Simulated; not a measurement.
# SnSe: the cell at several levels of theory, part 2 of 4

The system is a free-standing GeS-type puckered monolayer of SnSe, a generated structure that needn't be the ground state.

Plane waves. Earlier steps stand in the parts before.

## 3. r2SCAN: cell and atoms

The cell of step 2 is the starting point.

Input file input.yaml:

```yaml
crystal:
  lattice:
    - [4.3965821065, 0.0, 0.0]
    - [0.0, 4.2943663467, 0.0]
    - [0.0, 0.0, 28.9676653036]
  atoms:
    - { symbol: Sn, position: [0.0766853646, 0.0, 0.3753259661] }
    - { symbol: Se, position: [0.5233146354, 0.5, 0.3742717365] }
    - { symbol: Sn, position: [0.5766853646, 0.5, 0.2805777735] }
    - { symbol: Se, position: [0.0233146354, 0.0, 0.2816320031] }
  periodic: [true, true, false]
kpoints:
  mp_grid: { grid: [6, 6, 1] }
hamiltonian:
  xc: r2scan
scf:
  occupations: { method: fermi_dirac, width: 0.02 }
relax:
  f_tol: 0.005
  cell: {}
```

On the command line:

```
> dft run input.yaml --threads 4 --pin off --max-ram 7372MiB --backend cpu --events-out ev --progress --plain --runs-dir out
```

Output:

```text
Warning: RAYON_NUM_THREADS=4 ignored (pool sized by the plan → 4); use --threads N
Engine: dft, aarch64-unknown-linux-gnu
Pseudopotentials: kind: paw
Pseudopotential: Sn, paw, valence charge 14, recommended cutoff 500 eV (meta_gga), Sn.paw
Pseudopotential: Se, paw, valence charge 16, recommended cutoff 500 eV (meta_gga), Se.paw
Functional definition: r2SCAN
  parameter k0 = 0.174
  parameter k1 = 0.065
  parameter a1 = 4.9479
  exchange = r2scan_x(k0 = k0, k1 = k1, a1 = a1)
  correlation = r2scan_c
Crystal: 4 atoms, lattice volume = 546.925 Å³
Basis set: ecut = 500 eV, 13827 PW (Γ), exchange–correlation on 144×128×864 points (64 copies of the dense FFT grid, shifted against one another)
Bands: 36, of which v1, the nominal top of the filled ones, is band 30 counted from 1 (29 counted from 0)
Symmetry: 4 space group operations
Space group: Pmn21 (ITA 31), of the structure as read, at distance tolerance 8.2e-5 Å
k-points: 16 of 36 (time reversal used)
Non-local potential: Sn, projectors of the file, l = 0: 2, l = 1: 2, l = 2: 2, l = 3: 2
Non-local potential: Se, projectors of the file, l = 0: 2, l = 1: 2, l = 2: 3, l = 3: 1
PAW form: soft (Blöchl's): semilocal exchange-correlation on the pseudo side does not see the compensation charge
PAW frozen core: Sn, regenerated for the run's functional (the file was generated under x = pbe(κ = 0.804, μ = 0.2195149727645171), c = pbe(β = 0.06672455060314922))
PAW frozen core: Se, regenerated for the run's functional (the file was generated under x = pbe(κ = 0.804, μ = 0.2195149727645171), c = pbe(β = 0.06672455060314922))
PAW one-centre angular grid: Sn, 590 points (default); XC on 249 of its mesh's 2787 points in the sphere
PAW one-centre angular grid: Se, 590 points (default); XC on 160 Gauss nodes
Initial density: superposition of atomic densities (neutral atoms: chi_scale 0, normalization atom), corrected by the library's trained network
Initial wavefunctions: pseudopotential atomic-orbital guess
Functional: x = r2scan, c = r2scan; τ floored in thin density (d = 2e-4 eV/Å³)
SCF iter   1: F=—  HF=-23034.994710 eV  |F-HF|=—  |Δ(HF+E_count)|=         —  Δρ=2.37e-3  dr2=4.15e-2  dr2_τ=7.08e-3  ethr=1.77e-3  ⟨swp⟩=13.1  Hψ=3367  notcnv=0  defer=1
preconditioner: auto → Resta (q_TF=auto, 1.888 Å⁻¹)  ε∞=1.6  [insulator: Δε(μ)=1.780 eV  Ē_g=8.845 eV  σ=0.020 eV  W_gap=1.00  n_scr=60 (ndim 8)  ℏωp=7.1 eV  f_vac=0.759  D(μ)=0.00/eV (n_scr^D=0)  ε∞_Penn≈1.6  vacuum switching on, ρ_ref=5.7e-3 e/Å³]
SCF iter   2: F=—  HF=-23035.003273 eV  |F-HF|=—  |Δ(HF+E_count)|=   8.56e-3  Δρ=8.99e-4  dr2=3.86e-3  dr2_τ=3.79e-4  ethr=6.91e-5  ⟨swp⟩=4.9  Hψ=1692  notcnv=0  defer=29
SCF iter   3: F=—  HF=-23035.005280 eV  |F-HF|=—  |Δ(HF+E_count)|=   2.01e-3  Δρ=4.13e-4  dr2=9.15e-4  dr2_τ=1.91e-5  ethr=6.43e-6  ⟨swp⟩=3.1  Hψ=1145  notcnv=0  defer=29
SCF iter   4: F=—  HF=-23035.006032 eV  |F-HF|=—  |Δ(HF+E_count)|=   7.52e-4  Δρ=7.65e-5  dr2=5.37e-5  dr2_τ=2.06e-6  ethr=1.53e-6  ⟨swp⟩=3.1  Hψ=929  notcnv=0  defer=29
SCF iter   5: F=—  HF=-23035.006115 eV  |F-HF|=—  |Δ(HF+E_count)|=   8.28e-5  Δρ=2.01e-5  dr2=2.45e-6  dr2_τ=1.01e-7  ethr=8.94e-8  ⟨swp⟩=2.9  Hψ=998  notcnv=0  defer=29
SCF iter   6: F=—  HF=-23035.006122 eV  |F-HF|=—  |Δ(HF+E_count)|=   7.26e-6  Δρ=7.00e-6  dr2=3.10e-7  dr2_τ=7.75e-9  ethr=4.08e-9  ⟨swp⟩=3.2  Hψ=1227  notcnv=0  defer=29
SCF iter   7: F=-23035.006124 eV  HF=-23035.006124 eV  |F-HF|=2.57e-8  |Δ(HF+E_count)|=   1.76e-6  Δρ=1.22e-6  dr2=8.39e-9  dr2_τ=5.43e-10  ethr=1.67e-10  ⟨swp⟩=7.1  Hψ=2428  notcnv=0
SCF 1 converged in 7 iterations: F = -23035.006124 eV  dr2 = 8.39e-9
relax step   1: F+E_penalty+E_count = -23035.00612365 eV  Δ(F+E_penalty+E_count) = +0.000e0 eV  max|allowed force component| = 2.627e-1 eV/Å  Δτ_max = 0.0000 Å  P = -0.546 N/m  Ω = 546.925 Å³  fix = [c, alpha, beta]  reactions: c +0.000 N/m  (7 SCF iters, dr2 threshold 1.00e-7 eV, accepted)
Crystal: 4 atoms, lattice volume = 541.422 Å³
Basis set: ecut = 500 eV, 13689 PW (Γ), exchange–correlation on 144×128×864 points (64 copies of the dense FFT grid, shifted against one another)
Initial density: handed on by an earlier stage of this run
Initial wavefunctions: those handed on with the density
iter 1 solved again at ethr=4.08e-5 eV; its pass at ethr=3.10e-3 eV (dr2=2.45e-2 eV) is discarded
SCF iter   1: F=—  HF=-23034.941530 eV  |F-HF|=—  |Δ(HF+E_count)|=         —  Δρ=2.07e-3  dr2=2.53e-2  dr2_τ=1.03e-1  ethr=4.08e-5  ⟨swp⟩=3.5  Hψ=3377  notcnv=0  defer=1
preconditioner: auto → Resta (q_TF=auto, 1.891 Å⁻¹)  ε∞=1.6  [insulator: Δε(μ)=1.768 eV  Ē_g=8.918 eV  σ=0.020 eV  W_gap=1.00  n_scr=60 (ndim 8)  ℏωp=7.1 eV  f_vac=0.762  D(μ)=0.00/eV (n_scr^D=0)  ε∞_Penn≈1.6  vacuum switching on, ρ_ref=5.8e-3 e/Å³]
SCF iter   2: F=—  HF=-23035.029553 eV  |F-HF|=—  |Δ(HF+E_count)|=   8.80e-2  Δρ=1.05e-3  dr2=5.05e-3  dr2_τ=1.36e-4  ethr=4.08e-5  ⟨swp⟩=4.3  Hψ=1169  notcnv=0  defer=1
SCF iter   3: F=—  HF=-23035.030291 eV  |F-HF|=—  |Δ(HF+E_count)|=   7.38e-4  Δρ=2.91e-4  dr2=4.44e-4  dr2_τ=2.21e-5  ethr=8.42e-6  ⟨swp⟩=3.3  Hψ=1133  notcnv=0
SCF iter   4: F=—  HF=-23035.030352 eV  |F-HF|=—  |Δ(HF+E_count)|=   6.11e-5  Δρ=7.26e-5  dr2=3.47e-5  dr2_τ=1.73e-6  ethr=7.41e-7  ⟨swp⟩=2.7  Hψ=1102  notcnv=0
SCF iter   5: F=—  HF=-23035.030431 eV  |F-HF|=—  |Δ(HF+E_count)|=   7.87e-5  Δρ=3.63e-5  dr2=7.32e-6  dr2_τ=1.68e-7  ethr=5.79e-8  ⟨swp⟩=3.0  Hψ=943  notcnv=0
SCF iter   6: F=—  HF=-23035.030435 eV  |F-HF|=—  |Δ(HF+E_count)|=   4.37e-6  Δρ=1.06e-5  dr2=9.31e-7  dr2_τ=3.15e-8  ethr=1.22e-8  ⟨swp⟩=2.9  Hψ=962  notcnv=0
SCF iter   7: F=-23035.030436 eV  HF=-23035.030436 eV  |F-HF|=3.30e-8  |Δ(HF+E_count)|=   3.57e-7  Δρ=2.37e-6  dr2=3.32e-8  dr2_τ=1.73e-9  ethr=6.67e-10  ⟨swp⟩=6.8  Hψ=2302  notcnv=0
SCF 2 converged in 7 iterations: F = -23035.030436 eV  dr2 = 3.32e-8
relax step   2: F+E_penalty+E_count = -23035.03043575 eV  Δ(F+E_penalty+E_count) = -2.431e-2 eV  max|allowed force component| = 1.278e-1 eV/Å  Δτ_max = 0.1113 Å  P = +0.018 N/m  Ω = 541.422 Å³  energy of the carried Pulay correction = +4.089e-5 eV  fix = [c, alpha, beta]  reactions: c +0.000 N/m  (7 SCF iters, dr2 threshold 4.00e-7 eV, accepted)
Crystal: 4 atoms, lattice volume = 542.236 Å³
Basis set: ecut = 500 eV, 13707 PW (Γ), exchange–correlation on 144×128×864 points (64 copies of the dense FFT grid, shifted against one another)
iter 1 solved again at ethr=1.12e-6 eV; its pass at ethr=3.10e-3 eV (dr2=6.71e-4 eV) is discarded
SCF iter   1: F=—  HF=-23035.024359 eV  |F-HF|=—  |Δ(HF+E_count)|=         —  Δρ=3.42e-4  dr2=6.95e-4  dr2_τ=8.37e-3  ethr=1.12e-6  ⟨swp⟩=4.2  Hψ=3313  notcnv=0
preconditioner: auto → Resta (q_TF=auto, 1.890 Å⁻¹)  ε∞=1.6  [insulator: Δε(μ)=1.819 eV  Ē_g=8.901 eV  σ=0.020 eV  W_gap=1.00  n_scr=60 (ndim 8)  ℏωp=7.1 eV  f_vac=0.761  D(μ)=0.00/eV (n_scr^D=0)  ε∞_Penn≈1.6  vacuum switching on, ρ_ref=5.7e-3 e/Å³]
SCF iter   2: F=—  HF=-23035.035797 eV  |F-HF|=—  |Δ(HF+E_count)|=   1.14e-2  Δρ=2.77e-4  dr2=5.30e-4  dr2_τ=9.57e-6  ethr=1.12e-6  ⟨swp⟩=3.6  Hψ=1247  notcnv=0
SCF iter   3: F=—  HF=-23035.035771 eV  |F-HF|=—  |Δ(HF+E_count)|=   2.64e-5  Δρ=1.67e-4  dr2=1.19e-4  dr2_τ=2.11e-6  ethr=8.84e-7  ⟨swp⟩=3.2  Hψ=1078  notcnv=0  defer=1
SCF iter   4: F=—  HF=-23035.035895 eV  |F-HF|=—  |Δ(HF+E_count)|=   1.25e-4  Δρ=3.41e-5  dr2=1.18e-5  dr2_τ=3.47e-7  ethr=1.99e-7  ⟨swp⟩=2.3  Hψ=969  notcnv=0
SCF iter   5: F=—  HF=-23035.035894 eV  |F-HF|=—  |Δ(HF+E_count)|=   1.56e-6  Δρ=1.60e-5  dr2=3.14e-6  dr2_τ=2.51e-8  ethr=1.97e-8  ⟨swp⟩=3.1  Hψ=1022  notcnv=0
SCF iter   6: F=-23035.035893 eV  HF=-23035.035893 eV  |F-HF|=7.26e-8  |Δ(HF+E_count)|=   3.96e-7  Δρ=5.99e-6  dr2=2.53e-7  dr2_τ=5.90e-9  ethr=6.67e-10  ⟨swp⟩=5.1  Hψ=2804  notcnv=0
SCF 3 converged in 6 iterations: F = -23035.035893 eV  dr2 = 2.53e-7
relax step   3: F+E_penalty+E_count = -23035.03589323 eV  Δ(F+E_penalty+E_count) = -5.457e-3 eV  max|allowed force component| = 5.933e-2 eV/Å  Δτ_max = 0.0193 Å  P = -0.044 N/m  Ω = 542.236 Å³  energy of the carried Pulay correction = +3.481e-5 eV  fix = [c, alpha, beta]  reactions: c +0.000 N/m  (6 SCF iters, dr2 threshold 4.00e-7 eV, accepted)
[... 12 lines left out ...]
relax step   4: F+E_penalty+E_count = -23035.04064912 eV  Δ(F+E_penalty+E_count) = -4.756e-3 eV  max|allowed force component| = 3.898e-2 eV/Å  Δτ_max = 0.0234 Å  P = +0.081 N/m  Ω = 543.456 Å³  energy of the carried Pulay correction = +2.573e-5 eV  fix = [c, alpha, beta]  reactions: c +0.000 N/m  (7 SCF iters, dr2 threshold 2.20e-7 eV, accepted)
[... 13 lines left out ...]
relax step   5: F+E_penalty+E_count = -23035.04878301 eV  Δ(F+E_penalty+E_count) = -8.134e-3 eV  max|allowed force component| = 4.422e-2 eV/Å  Δτ_max = 0.0364 Å  P = -0.168 N/m  Ω = 553.996 Å³  energy of the carried Pulay correction = -5.194e-5 eV  fix = [c, alpha, beta]  reactions: c +0.000 N/m  (8 SCF iters, dr2 threshold 1.12e-7 eV, accepted)
[... 12 lines left out ...]
relax step   6: F+E_penalty+E_count = -23035.04961987 eV  Δ(F+E_penalty+E_count) = -8.369e-4 eV  max|allowed force component| = 1.692e-2 eV/Å  Δτ_max = 0.0106 Å  P = +0.169 N/m  Ω = 551.626 Å³  energy of the carried Pulay correction = -3.461e-5 eV  fix = [c, alpha, beta]  reactions: c +0.000 N/m  (7 SCF iters, dr2 threshold 1.22e-7 eV, accepted)
[... 11 lines left out ...]
relax step   7: F+E_penalty+E_count = -23035.05018856 eV  Δ(F+E_penalty+E_count) = -5.687e-4 eV  max|allowed force component| = 1.703e-3 eV/Å  Δτ_max = 0.0062 Å  P = +0.015 N/m  Ω = 554.647 Å³  energy of the carried Pulay correction = -5.669e-5 eV  fix = [c, alpha, beta]  reactions: c +0.000 N/m  (6 SCF iters, dr2 threshold 5.48e-8 eV, accepted)
[... 15 lines left out ...]
relax step   8: F+E_penalty+E_count = -23035.05019768 eV  Δ(F+E_penalty+E_count) = -9.118e-6 eV  max|allowed force component| = 2.259e-3 eV/Å  Δτ_max = 0.0051 Å  P = +0.009 N/m  Ω = 555.167 Å³  energy of the carried Pulay correction = -6.048e-5 eV  fix = [c, alpha, beta]  reactions: c +0.000 N/m  (10 SCF iters, accepted)
Initial wavefunctions: pseudopotential atomic-orbital guess (no wavefunctions were taken with the density)
iter 1 solved again at ethr=9.03e-7 eV; its pass at ethr=3.10e-3 eV (dr2=5.42e-4 eV) is discarded
SCF iter   1: F=—  HF=-23035.049184 eV  |F-HF|=—  |Δ(HF+E_count)|=         —  Δρ=8.01e-5  dr2=7.54e-7  dr2_τ=3.61e-7  ethr=9.03e-7  ⟨swp⟩=5.6  Hψ=5376  notcnv=0
eigensolver tolerance schedule: the retry pair's looser diagonalisation over-reported the residual by 717.96 of it (diagonalisation noise at 0.26 of the residual, at the tolerance the schedule requests for it); recorded, not acted on — ethr = c·dr2/N_el stays at c = 1.0e-1
preconditioner: auto → Resta (q_TF=auto, 1.883 Å⁻¹)  ε∞=1.6  [insulator: Δε(μ)=1.823 eV  Ē_g=8.874 eV  σ=0.020 eV  W_gap=1.00  n_scr=60 (ndim 8)  ℏωp=7.0 eV  f_vac=0.761  D(μ)=0.00/eV (n_scr^D=0)  ε∞_Penn≈1.6  vacuum switching on, ρ_ref=5.7e-3 e/Å³]
SCF iter   2: F=—  HF=-23035.049941 eV  |F-HF|=—  |Δ(HF+E_count)|=   7.57e-4  Δρ=4.01e-5  dr2=2.32e-7  dr2_τ=6.30e-6  ethr=1.26e-9  ⟨swp⟩=4.2  Hψ=1560  notcnv=0
SCF iter   3: F=—  HF=-23035.050347 eV  |F-HF|=—  |Δ(HF+E_count)|=   4.06e-4  Δρ=3.95e-6  dr2=1.74e-7  dr2_τ=2.29e-8  ethr=3.87e-10  ⟨swp⟩=4.0  Hψ=1287  notcnv=0
SCF iter   4: F=—  HF=-23035.050358 eV  |F-HF|=—  |Δ(HF+E_count)|=   1.17e-5  Δρ=1.96e-6  dr2=2.89e-8  dr2_τ=5.68e-9  ethr=2.89e-10  ⟨swp⟩=3.4  Hψ=974  notcnv=0
SCF iter   5: F=—  HF=-23035.050365 eV  |F-HF|=—  |Δ(HF+E_count)|=   6.31e-6  Δρ=7.55e-7  dr2=1.17e-8  dr2_τ=6.36e-10  ethr=4.82e-11  ⟨swp⟩=3.6  Hψ=1028  notcnv=0
SCF iter   6: F=—  HF=-23035.050365 eV  |F-HF|=—  |Δ(HF+E_count)|=   3.12e-7  Δρ=1.39e-7  dr2=3.67e-10  dr2_τ=6.47e-12  ethr=1.95e-11  ⟨swp⟩=2.8  Hψ=814  notcnv=0
SCF iter   7: F=—  HF=-23035.050365 eV  |F-HF|=—  |Δ(HF+E_count)|=   2.50e-9  Δρ=5.77e-8  dr2=9.46e-11  dr2_τ=9.27e-13  ethr=1.00e-12  ⟨swp⟩=3.0  Hψ=980  notcnv=0
SCF iter   8: F=-23035.050365 eV  HF=-23035.050365 eV  |F-HF|=6.18e-11  |Δ(HF+E_count)|=  5.60e-10  Δρ=1.71e-8  dr2=5.49e-12  dr2_τ=1.04e-13  ethr=1.00e-12  ⟨swp⟩=9.1  Hψ=3091  notcnv=0
SCF 9 converged in 8 iterations: F = -23035.050365 eV  dr2 = 5.49e-12
relax step   9: F+E_penalty+E_count = -23035.05036512 eV  Δ(F+E_penalty+E_count) = -1.674e-4 eV  max|allowed force component| = 2.289e-3 eV/Å  Δτ_max = 0.0000 Å  P = +0.010 N/m  Ω = 555.167 Å³  fix = [c, alpha, beta]  reactions: c +0.000 N/m  stress off target by 1.60e-2 N/m on what of the cell is left free  SCF on the basis re-selected at this cell (its energy is not comparable with the rows above)  (8 SCF iters)
basis re-selected at this cell: Δ(F+E_penalty+E_count) = -1.674e-4 eV, ΔP = +0.001 N/m vs the last step (what re-selecting the basis moved, of the pressure what is left beyond the Pulay correction that the steps carried, after the strain that the cell walked since its last selection, with what the two solves' SCF thresholds leave and, on support functions, any second-order correction that the steps lacked; it is no measure of the basis error at this ecutwfc). This SCF's stress stands 1.60e-2 N/m from its target on what of the cell is left free (relax.cell.stress_2d_tol is 5.00e-2 N/m) and its largest allowed force component is 2.29e-3 eV/Å (relax.f_tol is 5.00e-3 eV/Å): within both
SCF converged after 8 iterations
Free energy (F): -23035.050365 eV
Harris-Foulkes:  -23035.050365 eV  (|F-HF|=6.18e-11)
Internal energy: -23035.050365 eV  (E = F + TS)
E sigma→0 (E₀):  -23035.050365 eV
Fermi energy:    -3.954059 eV
--- Per-component energies (eV) ---
  E_band       = -1783.916584
  E_kinetic    = 606.988456
  E_local      = -102418.752196  (includes V_loc(G=0)·N_el)
  E_nonlocal   = -1257.356498
  E_hartree    = 50993.009313
  E_xc         = -946.807627
  E_vxc        = -421.039987  (∫ρ·V_xc dr)
  E_paw        = -12162.204144  (= ΣΔE_a)
  E_vpaw       = -303.762292  (= ΣTr[D̂ρ^β])
  E_aug_tail   = -0.000417  (compensation charges beyond the density's cutoff)
  E_vtau       = 23.987259  (kinetic-family band-sum trace: ∫τ·v_τ [+ j·A + Jᵃ·Aᵃ] dr)
  E_ewald      = 42152.131649
  E_core_change = -2.058901  (= ΣΔE_core)
  E_smearing   = -0.000000  (= −TS)
  E_closure    = -0.000000  (closes the sum)
  Σ components = -23035.050365   (vs F -23035.050365, Δ=0.00e0)
--- Forces (eV/Å), atoms counted from 1 ---
  atom   1  Sn    -0.00175082     0.00000000    -0.00228903
  atom   2  Se     0.00175017     0.00000000     0.00135627
  atom   3  Sn    -0.00175082     0.00000000     0.00228903
  atom   4  Se     0.00175017     0.00000000    -0.00135627
  max |Σ_I F_I| component: 1.30e-6 eV/Å
--- 2D stress c σ (N/m, compression-positive) ---
        0.016010      -0.000000       0.000000
       -0.000000       0.004342       0.000000
        0.000000       0.000000       0.000000
  P = ½ c Tr σ = 0.0102 N/m
--- Relaxed structure (8 steps of the walk, 8 accepted, 1 SCFs on fresh bases) ---
  F+E_penalty+E_count = -23035.05036512 eV   max|allowed force component| = 2.289e-3 eV/Å   (the final SCF, on the basis selected at the relaxed cell)
  cell:  # Å, volume = 555.1671 Å³
    - [4.605705889634575, 0.0, 0.0]
    - [0.0, 4.161156603302663, 0.0]
    - [0.0, 0.0, 28.9676653036]
  atoms:
    - { symbol: Sn, position: [0.09828393068839551, 3.643885857612291e-35, 0.37827307462297144] }
    - { symbol: Se, position: [0.5017160693116046, 0.5, 0.36956341914424273] }
    - { symbol: Sn, position: [0.5982839306883954, 0.5, 0.27763066497702843] }
    - { symbol: Se, position: [0.0017160693116045078, -8.408967363720671e-36, 0.2863403204557571] }
```

Run time: 2.5 min. Hardware: 4 threads of Arm Neoverse V1, shared host; peak memory 1.7 GiB.

Step by step:

```csv
step,energy change (meV/atom),largest force (eV/Å),area (Å²/atom)
1,0.0,0.2627,4.720
2,-6.1,0.1278,4.673
3,-7.4,0.0593,4.680
4,-8.6,0.0390,4.690
5,-10.7,0.0442,4.781
6,-10.9,0.0169,4.761
7,-11.0,0.0017,4.787
8,-11.0,0.0023,4.791
9,-11.1,0.0023,4.791
```

The table lists every geometry solved, with passes on a fresh basis, whose energies don't compare exactly with the rows above.

|  | before | after | change |
| --- | --- | --- | --- |
| a (Å) | 4.397 | 4.606 | +4.76 % |
| b (Å) | 4.294 | 4.161 | -3.10 % |
| area (Å²/atom) | 4.720 | 4.791 | +1.51 % |
| shortest distance (Å) | 2.724 | 2.700 | -0.89 % |
| thickness (Å) | 2.745 | 2.915 | +0.171 Å |

(Continued in part 3 of 4.)
